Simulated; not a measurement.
# GdTiO3: the cost of one run

Program: an electronic-structure code. Level of theory: DFT PBE+U (U_eff = 6 eV on Gd 4f, 3 eV on Ti 3d), scalar-relativistic, plane waves, PAW. These are calculated values, not measurements.

## Step 1: The system as given

The structure is orthorhombic, space group Pnma (No. 62). The conventional cell has a = 5.706 Å, b = 7.747 Å, c = 5.412 Å, α = 90.00°, β = 90.00°, γ = 90.00°. Around Gd (site symmetry m) lie 6 O at 2.31 to 2.55 Å. Ti (site symmetry -1) is surrounded by 6 O at 2.03 to 2.05 Å. O (site symmetry m) has 2 Ti at 2.03 Å and 2 Gd at 2.31 to 2.37 Å as nearest neighbours. O (site symmetry 1) is surrounded by 2 Ti at 2.05 Å and 2 Gd at 2.37 to 2.55 Å.

Coordinates:

```
CELL_PARAMETERS angstrom
5.70620 0.00000 0.00000
0.00000 7.74672 0.00000
0.00000 0.00000 5.41193
ATOMIC_POSITIONS crystal
Gd 0.06912 0.25000 0.98164
Gd 0.43088 0.75000 0.48164
Gd 0.56912 0.25000 0.51836
Gd 0.93088 0.75000 0.01835
Ti 0.50000 0.00000 0.00000
Ti 0.00000 0.00000 0.50000
Ti 0.00000 0.50000 0.50000
Ti 0.50000 0.50000 0.00000
O 0.46766 0.25000 0.10527
O 0.03234 0.75000 0.60527
O 0.96766 0.25000 0.39473
O 0.53234 0.75000 0.89473
O 0.29999 0.05262 0.69467
O 0.20001 0.94738 0.19467
O 0.79999 0.44738 0.80533
O 0.70001 0.55262 0.30533
O 0.70001 0.94738 0.30533
O 0.79999 0.05262 0.80533
O 0.20001 0.55262 0.19467
O 0.29999 0.44738 0.69467
```

Starting moments: Gd 7.00; Ti 1.00 μB.

## Step 2: Seeding the open shells on a coarse mesh

input.yaml reads:

```yaml
crystal:
  lattice:
    - [5.706203, 0.0, 0.0]
    - [0.0, 7.746719, 0.0]
    - [0.0, 0.0, 5.411929]
  atoms:
    - { symbol: Gd, position: [0.069117, 0.25, 0.981645], spin: 7.0 }
    - { symbol: Gd, position: [0.430883, 0.75, 0.481645], spin: 7.0 }
    - { symbol: Gd, position: [0.569117, 0.25, 0.518355], spin: 7.0 }
    - { symbol: Gd, position: [0.930883, 0.75, 0.018355], spin: 7.0 }
    - { symbol: Ti, position: [0.5, 0.0, 0.0], spin: 1.0 }
    - { symbol: Ti, position: [0.0, 0.0, 0.5], spin: 1.0 }
    - { symbol: Ti, position: [0.0, 0.5, 0.5], spin: 1.0 }
    - { symbol: Ti, position: [0.5, 0.5, 0.0], spin: 1.0 }
    - { symbol: O, position: [0.467661, 0.25, 0.105266] }
    - { symbol: O, position: [0.032339, 0.75, 0.605266] }
    - { symbol: O, position: [0.967661, 0.25, 0.394734] }
    - { symbol: O, position: [0.532339, 0.75, 0.894734] }
    - { symbol: O, position: [0.299992, 0.052618, 0.694672] }
    - { symbol: O, position: [0.200008, 0.947382, 0.194672] }
    - { symbol: O, position: [0.799992, 0.447382, 0.805328] }
    - { symbol: O, position: [0.700008, 0.552618, 0.305328] }
    - { symbol: O, position: [0.700008, 0.947382, 0.305328] }
    - { symbol: O, position: [0.799992, 0.052618, 0.805328] }
    - { symbol: O, position: [0.200008, 0.552618, 0.194672] }
    - { symbol: O, position: [0.299992, 0.447382, 0.694672] }
basis:
  ecutwfc: 420
  ecutrho_ratio: 4
kpoints:
  mp_grid: { grid: [3, 2, 3] }
hamiltonian:
  xc: pbe
  hubbard:
    sites:
      - { species: Gd, l: f, u_eff: 6.0 }
      - { species: Ti, l: d, u_eff: 3.0 }
scf:
  occupations: { method: gaussian, width: 0.05 }
output:
  forces: true
  stress: true
  eigenvalues: true
  populations: true
  hubbard: { sites: [{ species: Gd, l: f }, { species: Ti, l: d }] }
magnetization:
  spin_polarized: true
```

The run is started by

```bash
dft run input.yaml --threads 8 --pin off --max-ram 22528MiB --backend cpu --events-out ev --progress --plain --runs-dir out
```

What time and memory should one allow on 8 threads of Arm Neoverse V1, shared host?

About 2.5 min, with a peak of 3 GiB.
